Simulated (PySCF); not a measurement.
# IrCl₆ (-3): ligand-field states

Aim: compute the ligand-field states of IrCl₆ (-3).

Computed with PySCF 2.14.0 and routines of our own; the level stands in each step. Atoms count from 0.

### Step 1. The starting structure

7 atoms, charge -3, states of the metal's open shell are computed; geometry from: model geometry, bond lengths from ionic radii.

### Step 2. Ligand-field states: state-averaged CASSCF in water

The job: settings as JSON, then the geometry in Å.

```
{"job": {"kind": "lf", "basis": {"metal": "x2c-TZVPall", "ligand": "x2c-SVPall"}, "nevpt": true, "solvent": "water"}, "charge": -3, "metal": "Ir", "open_shell": "d6"}
Ir     0.000000     0.000000     0.000000
Cl     0.000000     0.000000     2.390000
Cl     0.000000     0.000000    -2.390000
Cl     2.390000     0.000000     0.000000
Cl    -2.390000     0.000000     0.000000
Cl     0.000000     2.390000     0.000000
Cl    -0.000000    -2.390000     0.000000
```

Level: state-averaged CASSCF of the metal d shell, SC-NEVPT2 on the averaged canonical orbitals, state-interaction spin-orbit coupling.

Launch:

```sh
> OMP_NUM_THREADS=1 python lf_run.py task.json out
```

The driver reads the jobs from task.json and runs them one after another.

What it wrote:

```text
basis functions 189, electrons 182, active (6e, 5o)
stage 1: DIIS on the effective Fock matrix, level shift 0.30
cycle   1  E = -20584.2862792539  dE = -2.058e+04  max|g| = 3.467e+00
cycle   2  E = -20589.3773365752  dE = -5.091e+00  max|g| = 1.866e+00
cycle   3  E = -20591.1242480018  dE = -1.747e+00  max|g| = 8.983e-01
cycle   4  E = -20591.5166411080  dE = -3.924e-01  max|g| = 1.056e-01
cycle   5  E = -20591.5264642989  dE = -9.823e-03  max|g| = 4.711e-02
cycle   6  E = -20591.5273666916  dE = -9.024e-04  max|g| = 1.506e-02
cycle   7  E = -20591.5275298221  dE = -1.631e-04  max|g| = 1.172e-02
cycle   8  E = -20591.5275741960  dE = -4.437e-05  max|g| = 5.378e-03
cycle   9  E = -20591.5275835964  dE = -9.400e-06  max|g| = 2.244e-03
cycle  10  E = -20591.5275853598  dE = -1.763e-06  max|g| = 1.150e-03
cycle  11  E = -20591.5275859229  dE = -5.631e-07  max|g| = 4.281e-04
cycle  12  E = -20591.5275860559  dE = -1.330e-07  max|g| = 1.500e-04
cycle  13  E = -20591.5275860762  dE = -2.024e-08  max|g| = 7.490e-05
cycle  14  E = -20591.5275860834  dE = -7.196e-09  max|g| = 3.653e-05
cycle  15  E = -20591.5275860863  dE = -2.929e-09  max|g| = 1.800e-05
cycle  16  E = -20591.5275860875  dE = -1.233e-09  max|g| = 1.478e-05
cycle  17  E = -20591.5275860879  dE = -3.856e-10  max|g| = 1.003e-05
cycle  18  E = -20591.5275860881  dE = -2.146e-10  max|g| = 8.091e-06
converged average energy = -20591.5275860881

 mult deg   label        CASSCF/cm-1   NEVPT2/cm-1
   1   1   1A1g                0.0           0.0
   3   3   3T1g            14201.2       20683.4
   3   3   3T2g            18582.9       24498.4
   1   3   1T1g            19329.0       25448.8
   1   3   1T2g            27617.6       32543.5
   5   3   5T2g            21852.0       34705.8
   3   3   3T1g            34490.9       45607.8
   3   3   3T2g            35214.6       46326.2
   3   3   3T2g            39656.5       49130.1
   3   3   3T1g            38386.9       49360.2
   3   2   3Eg             38534.1       49662.6
   1   3   1T2g            41120.4       51608.1
   1   2   1Eg             41726.7       52177.4
   1   1   1A1g            42793.9       53072.4
   1   3   1T2g            47266.8       56292.9
   1   3   1T1g            46967.2       56600.5
   1   1   1A2g            47581.6       57187.6
   3   3   3T1g            50511.7       58328.3
   5   2   5Eg             43634.1       60022.2
   3   1   3A2g            49383.0       60162.4
   1   2   1Eg             54859.4       63241.4
   1   3   1T2g            57804.1       66246.8
   3   2   3Eg             56802.2       71423.4
   1   2   1Eg             62777.4       73307.6
   3   3   3T1g            59450.3       73789.8
   3   3   3T2g            60086.0       74472.1
   3   1   3A1g            60737.7       75089.9
   3   2   3Eg             63225.3       76318.6
   1   1   1A1g            66493.9       77529.6
   3   1   3A2g            67285.4       78147.9
   1   3   1T2g            66781.8       79010.2
   1   1   1A2g            66277.2       79661.8
   1   3   1T1g            68539.7       81025.7
   1   2   1Eg             77686.2       83281.2
   1   1   1A1g            78693.6       84883.2
   3   3   3T2g            74961.6       85713.6
   3   3   3T1g            75323.3       86423.2
   1   3   1T1g            81155.9       91063.9
   1   3   1T2g            80393.8       92477.3
   3   3   3T1g            86620.5      101799.8
   1   2   1Eg             96233.3      110486.1
   1   3   1T2g           100638.8      110906.6
   1   1   1A1g           116275.4      123098.0

spin-orbit levels / cm-1
      0.00  x1  1A1g 0.88 3T1g 0.11
  18615.01  x2  3T1g 0.67 3T2g 0.24 5T2g 0.06
  19595.39  x3  3T1g 0.83 3T2g 0.05 5T2g 0.05
  19919.71  x3  3T1g 0.36 3T2g 0.36 1T1g 0.17
  24622.05  x1  3T1g 0.70 5T2g 0.13 1A1g 0.11
  25014.73  x3  3T1g 0.53 3T2g 0.26 1T1g 0.12
  26402.20  x2  3T2g 0.68 3T1g 0.27
  27613.94  x3  3T2g 0.83 5T2g 0.08 3T1g 0.05
  28927.46  x1  3T2g 0.95
  28949.74  x3  1T1g 0.63 3T2g 0.28 5T2g 0.04
  33757.16  x3  5T2g 0.56 1T2g 0.29 3T2g 0.05
  34080.52  x3  1T2g 0.57 5T2g 0.29 3T2g 0.03
  36707.25  x3  5T2g 0.90 3T2g 0.06
  36754.94  x2  5T2g 0.88 3T2g 0.05
  39209.06  x3  5T2g 0.89 3T1g 0.05
  39386.37  x3  5T2g 0.84 3T1g 0.08 3T1g 0.04
  39594.14  x1  5T2g 0.78 3T1g 0.10 3T1g 0.09
  43884.99  x2  3T1g 0.46 3T2g 0.19 3T2g 0.15
  46287.62  x3  3T2g 0.58 3T1g 0.29
  46455.41  x1  3T1g 0.67 1A1g 0.14 5Eg 0.07
  46867.82  x3  3T1g 0.51 3T2g 0.35 3T2g 0.04
  47585.67  x1  3T2g 0.73 3T2g 0.23
  47805.30  x3  3T1g 0.55 3T2g 0.13 3T2g 0.11
  48162.79  x2  3T1g 0.41 3T2g 0.35 3T2g 0.16
  48831.30  x3  3T2g 0.35 3T1g 0.18 3T1g 0.16
  49388.98  x3  3T1g 0.26 1T2g 0.24 3T2g 0.22
```

It took 33 s on 1 thread of Arm Neoverse V2, shared host; peak memory 0.6 GiB.

Warnings kept with the result: strongly covalent, metal-shell active space is small for this complex.

In short:

```csv
quantity,value
spin-orbit constant ζ,3588 cm⁻¹
```

Powder susceptibility:

```csv
T (K),χT (cm³ K/mol),μ(eff)
2,0.000,0.04
5,0.000,0.06
10,0.001,0.08
20,0.002,0.11
30,0.002,0.14
50,0.004,0.17
75,0.006,0.21
100,0.008,0.25
150,0.011,0.30
200,0.015,0.35
250,0.019,0.39
300,0.023,0.43
```

### Step 3. Ligand-field states: state-averaged CASSCF (axial bond length × 0.9) in water

The job: settings as JSON, then the geometry in Å.

```
{"job": {"kind": "lf", "basis": {"metal": "x2c-TZVPall", "ligand": "x2c-SVPall"}, "nevpt": true, "solvent": "water", "reuse": true}, "charge": -3, "metal": "Ir", "open_shell": "d6"}
Ir     0.000000     0.000000     0.000000
Cl     0.000000     0.000000     2.151000
Cl     0.000000     0.000000    -2.151000
Cl     2.390000     0.000000     0.000000
Cl    -2.390000     0.000000     0.000000
Cl     0.000000     2.390000     0.000000
Cl    -0.000000    -2.390000     0.000000
```

With the program's defaults for keys left out, this is: state-averaged CASSCF of the metal d shell, SC-NEVPT2 on the averaged canonical orbitals, state-interaction spin-orbit coupling.

What it wrote:

```text
basis functions 189, electrons 182, active (6e, 5o)
start from the orbitals of the previous structure
stage 1: DIIS on the effective Fock matrix, level shift 0.30
cycle   1  E = -20588.1877098654  dE = -2.059e+04  max|g| = 5.356e+01
cycle   2  E = -20591.3190880584  dE = -3.131e+00  max|g| = 4.300e-01
cycle   3  E = -20591.4133325338  dE = -9.424e-02  max|g| = 1.178e-01
cycle   4  E = -20591.4318575246  dE = -1.852e-02  max|g| = 5.945e-02
cycle   5  E = -20591.4368910213  dE = -5.033e-03  max|g| = 3.259e-02
cycle   6  E = -20591.4384700047  dE = -1.579e-03  max|g| = 1.749e-02
cycle   7  E = -20591.4388308747  dE = -3.609e-04  max|g| = 8.730e-03
cycle   8  E = -20591.4389731992  dE = -1.423e-04  max|g| = 4.657e-03
cycle   9  E = -20591.4390067228  dE = -3.352e-05  max|g| = 2.432e-03
cycle  10  E = -20591.4390166756  dE = -9.953e-06  max|g| = 1.308e-03
cycle  11  E = -20591.4390188020  dE = -2.126e-06  max|g| = 6.860e-04
cycle  12  E = -20591.4390193320  dE = -5.300e-07  max|g| = 3.833e-04
cycle  13  E = -20591.4390194740  dE = -1.420e-07  max|g| = 2.074e-04
cycle  14  E = -20591.4390195325  dE = -5.850e-08  max|g| = 1.101e-04
cycle  15  E = -20591.4390195533  dE = -2.085e-08  max|g| = 5.787e-05
cycle  16  E = -20591.4390195614  dE = -8.047e-09  max|g| = 3.005e-05
cycle  17  E = -20591.4390195630  dE = -1.633e-09  max|g| = 1.834e-05
cycle  18  E = -20591.4390195637  dE = -6.767e-10  max|g| = 1.307e-05
cycle  19  E = -20591.4390195641  dE = -3.674e-10  max|g| = 9.396e-06
converged average energy = -20591.4390195641

 mult deg   label        CASSCF/cm-1   NEVPT2/cm-1
   1   1   1A1g                0.0           0.0
   3   2   3Eg             14830.0       19617.4
   3   1   3A2g            13936.7       20402.9
   1   1   1A2g            19084.7       25251.8
   1   2   1Eg             21808.0       26062.7
   3   2   3Eg             24665.5       29488.9
   3   1   3B2g            28404.3       33986.0
   1   2   1Eg             30250.3       34151.9
   5   1   5B2g            29397.3       39762.4
   5   2   5Eg             29936.7       41695.6
   1   1   1B2g            38057.7       42780.2
   3   2   3Eg             34913.2       44538.2
   3   1   3A2g            41678.6       49076.7
   3   1   3B2g            41208.6       49900.0
   1   1   1A1g            41156.7       51472.9
   3   1   3A2g            44257.4       52742.4
   1   2   1Eg             43711.1       52775.5
   3   1   3A1g            44473.0       53234.7
   3   2   3Eg             43442.0       53244.2
   3   2   3Eg             44446.6       54447.7
   3   1   3B2g            47827.4       54687.3
   1   1   1B1g            48666.6       55155.4
   1   1   1B2g            48503.5       55371.0
   3   1   3B1g            46536.9       56254.3
   1   1   1B2g            50435.1       56899.0
   3   2   3Eg             48854.8       57232.4
   1   1   1A1g            50569.0       58024.5
   1   2   1Eg             49771.7       58523.0
   1   1   1A2g            54485.4       61279.2
   3   1   3A2g            54926.9       61575.4
   1   1   1B1g            53966.8       61783.2
   1   2   1Eg             57170.5       64773.8
   5   1   5B1g            50762.4       65100.9
   3   1   3B1g            56744.4       65903.5
   1   1   1A1g            59705.0       66052.2
   1   1   1B2g            63421.5       69686.6
   3   2   3Eg             64483.0       70863.2
   1   1   1B1g            62742.2       70897.5
   5   1   5A1g            59594.0       73573.1
   3   1   3B1g            63069.7       75259.7
   1   1   1B1g            69539.2       77905.9
   3   1   3A2g            65441.2       78164.9
   1   1   1A1g            72381.9       78934.8
   3   1   3A1g            66720.8       78997.5
   1   2   1Eg             70831.3       79838.2
   3   2   3Eg             67798.2       80234.0
   3   1   3B1g            71860.5       81982.9
   1   2   1Eg             73809.7       82572.4
   3   1   3B2g            71604.1       83441.2
   3   2   3Eg             73487.5       84643.4
   1   1   1B1g            75969.0       84747.3
   3   1   3A1g            72757.4       84822.5
   1   1   1A2g            75854.8       86098.2
   1   1   1A1g            80803.1       86922.6
   3   1   3A1g            77103.4       88280.8
   3   1   3B1g            78813.1       88885.5
   3   2   3Eg             80954.6       89029.7
   1   1   1A1g            80230.7       89191.5
   1   1   1B2g            79269.9       89934.8
   1   2   1Eg             81077.3       90238.5

spin-orbit levels / cm-1
      0.00  x1  1A1g 0.90 3Eg 0.04 3A2g 0.04
  16835.69  x1  3Eg 0.65 3A2g 0.29
  17418.10  x1  3Eg 0.82 1A2g 0.10
  18393.55  x2  3Eg 0.48 3A2g 0.39 1Eg 0.07
  22519.91  x1  3Eg 0.89 3Eg 0.05
  22648.86  x1  3Eg 0.88 3Eg 0.07
  23342.40  x2  3A2g 0.47 3Eg 0.45
  23904.29  x1  3A2g 0.60 3Eg 0.23 1A1g 0.07
  26593.21  x2  1Eg 0.50 3Eg 0.22 3B2g 0.09
  27602.66  x1  1A2g 0.82 3Eg 0.11
  27611.10  x1  3Eg 0.70 3B2g 0.12 3Eg 0.08
  28697.09  x1  3Eg 0.85 3Eg 0.06 5Eg 0.05
  29464.25  x2  3Eg 0.44 1Eg 0.34 1Eg 0.08
  32329.03  x1  3Eg 0.87 5Eg 0.05
  32424.56  x1  3Eg 0.88 5Eg 0.06 1A2g 0.03
  35282.31  x2  3B2g 0.36 1Eg 0.29 3Eg 0.24
  36420.93  x1  3B2g 0.77 3Eg 0.17
  36651.17  x2  1Eg 0.51 3B2g 0.34 5Eg 0.08
  39419.84  x1  5B2g 0.56 5Eg 0.35 3B1g 0.03
  39743.55  x2  5B2g 0.52 5Eg 0.33 3B2g 0.06
  41538.71  x1  5B2g 0.79 5Eg 0.14
  41548.57  x1  5B2g 0.80 5Eg 0.13
  42942.54  x1  3Eg 0.73 3A2g 0.09 1A1g 0.04
  43061.68  x2  5Eg 0.71 5B2g 0.17 3B2g 0.07
  43567.79  x1  5Eg 0.87 3B2g 0.06 3Eg 0.03
  43687.39  x1  1B2g 0.85 3Eg 0.03 3Eg 0.03
  44955.52  x1  5Eg 0.53 5B2g 0.35 3Eg 0.05
  45186.67  x2  5Eg 0.64 5B2g 0.21 3Eg 0.05
  45235.44  x2  5Eg 0.77 3A2g 0.06 3Eg 0.06
  45316.45  x1  5Eg 0.40 3Eg 0.40 5B2g 0.06
```

Wall time 26 s (1 thread of Arm Neoverse V2, shared host); peak memory 0.62 GiB.

Warnings kept with the result: an active orbital is not mainly the metal shell.

An active orbital is only 64 % metal, under the run's own bar for a metal shell, so levels, ζ, ground spin and magnetism of this run may not be those of the metal's shell and are not read here.

[end of part 1 of 3]
